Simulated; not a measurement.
EuMo:

```xyz
2
Lattice="3.5314 0.0000 0.0000 0.0000 3.5314 0.0000 0.0000 0.0000 3.5314" Properties=species:S:1:pos:R:3 pbc="T T T"
Eu    1.7657    1.7657    1.7657
Mo    0.0000    0.0000    0.0000
```

The cell was built by a generator and needn't be a form met in nature.

| Property | Result |
| --- | --- |
| Program | unnamed code |
| Task | relaxation of cell and atoms |
| Functional | revPBE |
| Potentials or basis | built-in PAW |
| Cutoff | 420 eV (not typed: the program's choice for these potentials) |
| k mesh | 6 × 6 × 6 |
| Occupations | fermi-dirac, width 0.05 eV |
| Spin | collinear spin, ferromagnetic start |
| Starting moments | [7.0, 1.0] μB |

At the start: volume 22.02 Å³/atom.

**Question.** How do energy, volume and symmetry change on relaxing?

**Answer.** It ends after 5 steps and the volume is 24.44 Å³/atom (+11.0 %); space group Pm-3m (No. 221, to 0.05 Å); moment 3.99 μB per cell.

Step by step:
```tsv
step	energy change (eV)	largest force (eV/Å)	volume (Å³)
1	0.0000	0.0000	44.04
2	-0.0314	0.0000	45.89
3	-0.0535	0.0000	48.78
4	-0.0535	0.0000	48.88
5	-0.0547	0.0000	48.88
```

Final structure:
```xyz
2
Lattice="3.6564 0.0000 0.0000 0.0000 3.6564 0.0000 0.0000 0.0000 3.6564" Properties=species:S:1:pos:R:3 pbc="T T T"
Eu    1.8282    1.8282    1.8282
Mo    0.0000    0.0000    0.0000
```

Caveat: the plane-wave basis is chosen anew once the cell has moved, so the energies of steps on either side of that aren't comparable; without U or exact exchange the f levels are misplaced, which can close gaps and shift moments and volumes; the PAW data sets come from PBE, with cores solved anew for the run's functional, which leaves a small shift of forces and pressure; the starting moments weren't kept.

Timing: the revPBE cell relaxation behind this (2 atoms in its input) took 17 s (wall time) on 2 threads of Arm Neoverse V1, with a peak memory of 0.36 GiB. The command was `dft run input.yaml --threads 2 --pin off --max-ram 5632MiB --backend cpu --events-out ev --progress --plain --runs-dir out`. The host was shared with other jobs. The program was a development build.
